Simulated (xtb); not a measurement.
**GFN1-xTB run of CH5F2GaSi (SMILES C[SiH](F)[GaH][F])**

What is the energy change on altering one bond length of CH5F2GaSi at GFN1-xTB? 

Program for the calculation: xtb 6.7.1.

15 further runs of the same task are left out: 15 set aside as unsound or not needed.

## (1) The structure to begin with

CH5F2GaSi: 10 atoms, total charge 0, spin state singlet. SMILES: `C[SiH](F)[GaH][F]`. The shape comes from GFN2-xTB, which is rough for such elements, and wasn't checked as a minimum. This is one conformer, not always the lowest.

Bond lengths: C1–Si2 1.905 Å, Si2–F3 1.624 Å, Si2–Ga4 2.412 Å, Ga4–F5 1.775 Å, C1–H6 1.088 Å, C1–H7 1.089 Å, C1–H8 1.087 Å, Si2–H9 1.469 Å, Ga4–H10 1.605 Å. Some angles: C1–Si2–F3 107.0°, C1–Si2–Ga4 112.2°, F3–Si2–Ga4 103.4°, Si2–Ga4–F5 114.8°, C1–Si2–H9 113.6°, F3–Si2–H9 102.3°, Ga4–Si2–H9 116.7°, Si2–C1–H6 110.7°, Si2–C1–H7 110.6°, Si2–C1–H8 111.8°.

## (2) Energy and forces at GFN1-xTB

.CHRG

```
0
```

.UHF

```
0
```

start.xyz

```xyz
10
start
C     -1.09690     0.18446     1.19766
Si     0.41589     0.68517     0.15439
F      1.71406     0.59746     1.12678
Ga     0.90176    -0.92357    -1.57568
F      0.17427    -0.56353    -3.15392
H     -1.98431     0.10214     0.57395
H     -0.93244    -0.78167     1.67260
H     -1.30373     0.90768     1.98205
H      0.41520     2.10022    -0.24106
H      1.69621    -2.30836    -1.73677
```

Run with:

```console
xtb start.xyz --grad --gfn1 | tee start.out
```

What it wrote, shortened:

```text
* xtb version 6.7.1
[...]
[WARNING] Please study the warnings concerning your input carefully
-1- prog_main_parseArguments: The use of '--gfn1' is discouraged, please use '--gfn 1' next time
########################################################################
[...]
          :  # basis functions                  42          :
[...]
          :  # electrons                        30          :
[...]
          :  Hamiltonian                  GFN1-xTB          :
[...]
          :  net charge                          0          :
          :  unpaired electrons                  0          :
[...]
   *** convergence criteria satisfied after 10 iterations ***
[...]
         ::                     SUMMARY                     ::
         :::::::::::::::::::::::::::::::::::::::::::::::::::::
         :: total energy             -18.402080990177 Eh    ::
         :: gradient norm              0.025783348200 Eh/a0 ::
         :: HOMO-LUMO gap              4.491558031115 eV    ::
         ::.................................................::
         :: SCC energy               -18.493660261562 Eh    ::
         :: -> electrostatic           0.050273944753 Eh    ::
         :: repulsion energy           0.094441470737 Eh    ::
         :: dispersion energy         -0.002862199352 Eh    ::
         :: halogen bond corr.         0.000000000000 Eh    ::
         :: add. restraining           0.000000000000 Eh    ::
         :: total charge              -0.000000000000 e     ::
         :::::::::::::::::::::::::::::::::::::::::::::::::::::
[...]
        15        2.0000           -0.4062367             -11.0543 (HOMO)
        16                         -0.2411750              -6.5627 (LUMO)
[...]
     #   Z sym  total        # sym  WBO       # sym  WBO       # sym  WBO
 ---------------------------------------------------------------------------
     1   6 C    3.955 --     2 Si   1.037     6 H    0.939     8 H    0.937
                             7 H    0.933
     2  14 Si   4.286 --     3 F    1.239     1 C    1.037     9 H    0.880
                             4 Ga   0.860
     3   9 F    1.311 --     2 Si   1.239
     4  31 Ga   2.828 --     5 F    0.968     2 Si   0.860    10 H    0.839
     5   9 F    1.052 --     4 Ga   0.968
     6   1 H    0.997 --     1 C    0.939
     7   1 H    0.997 --     1 C    0.933
     8   1 H    0.995 --     1 C    0.937
     9   1 H    0.995 --     2 Si   0.880
    10   1 H    0.989 --     4 Ga   0.839
 ---------------------------------------------------------------------------
[...]
          | TOTAL ENERGY              -18.402080990177 Eh   |
          | GRADIENT NORM               0.025783348200 Eh/α |
          | HOMO-LUMO GAP               4.491558031115 eV   |
           -------------------------------------------------
[...]
```

Standard error:

```text
normal termination of xtb
```

Wall time 0.021 s (1 thread of AMD EPYC 9R45 (Zen 5), shared host).

## (3) The distorted shape, same level

coord

```
$coord
     -4.035370299405      0.481175293935      0.793221989442  c
     -1.176611515332      1.427380061796     -1.178272584596  si
      3.239103961176      1.129035770419      2.129305602706  f
     -0.258450283161     -1.612697943934     -4.447631061027  ga
     -1.633207141565     -0.932320950024     -7.430072419957  f
     -5.712332159659      0.325613039356     -0.385419091748  h
     -3.724585940949     -1.344545806850      1.690728515072  h
     -4.426222353761      1.847863021787      2.275504264337  h
     -1.177915426358      4.101437014448     -1.925564780579  h
      1.242842636548     -4.229571784055     -4.752047042443  h
$end
```

Run with:

```console
xtb --gfn 1 --grad --json -- coord > xtb.out
```

What it wrote, shortened:

```text
* xtb version 6.7.1
[...]
          :  # basis functions                  42          :
[...]
          :  # electrons                        30          :
[...]
          :  Hamiltonian                  GFN1-xTB          :
[...]
          :  net charge                          0          :
          :  unpaired electrons                  0          :
[...]
   *** convergence criteria satisfied after 12 iterations ***
[...]
         ::                     SUMMARY                     ::
         :::::::::::::::::::::::::::::::::::::::::::::::::::::
         :: total energy             -18.240557104885 Eh    ::
         :: gradient norm              0.071424794631 Eh/a0 ::
         :: HOMO-LUMO gap              1.523286078701 eV    ::
         ::.................................................::
         :: SCC energy               -18.322411714008 Eh    ::
         :: -> electrostatic           0.111232120564 Eh    ::
         :: repulsion energy           0.084878288107 Eh    ::
         :: dispersion energy         -0.003023678984 Eh    ::
         :: halogen bond corr.         0.000000000000 Eh    ::
         :: add. restraining           0.000000000000 Eh    ::
         :: total charge               0.000000000000 e     ::
         :::::::::::::::::::::::::::::::::::::::::::::::::::::
[...]
        15        2.0000           -0.3899492             -10.6111 (HOMO)
        16                         -0.3339695              -9.0878 (LUMO)
[...]
          | TOTAL ENERGY              -18.240557104885 Eh   |
          | GRADIENT NORM               0.071424794631 Eh/α |
          | HOMO-LUMO GAP               1.523286078701 eV   |
           -------------------------------------------------
[...]
```

Standard error:

```text
normal termination of xtb
```

Run time: 0.025 s. Hardware: 1 thread of AMD EPYC 9R45 (Zen 5), shared host.

## (4) Outcome

At GFN1-xTB:

| quantity | value |
| --- | --- |
| first shape: total energy | -18.40208 Eh |
| first shape: dipole moment | 3.52 D |
| first shape: HOMO energy | -11.05 eV |
| first shape: LUMO energy | -6.56 eV |
| first shape: HOMO–LUMO gap | 4.49 eV |
| first shape: dispersion energy | -7.51 kJ/mol |
| first shape: largest force on an atom | 0.851 eV/Å |
| distorted shape: total energy | -18.24056 Eh |
| distorted shape: dipole moment | 6.49 D |
| distorted shape: HOMO energy | -10.61 eV |
| distorted shape: LUMO energy | -9.09 eV |
| distorted shape: HOMO–LUMO gap | 1.52 eV |
| distorted shape: dispersion energy | -7.94 kJ/mol |
| distorted shape: largest force on an atom | 2.728 eV/Å |
| energy change with the Si2–F3 bond stretched from 1.624 to 2.924 Å | 4.395 eV |

**Reading.** With the Si2–F3 bond stretched from 1.624 to 2.924 Å the energy rises by 4.40 eV (101 kcal/mol). The first shape isn't relaxed at this level, so the change isn't measured from a minimum. The largest force (first shape) is 0.85 eV/Å: the shape isn't a stationary point for this species at this level. Mulliken charges (first shape) run from -0.40 on F5 to +0.45 on Ga4. Mulliken charges (distorted shape) run from -0.53 on F3 to +0.49 on Ga4.
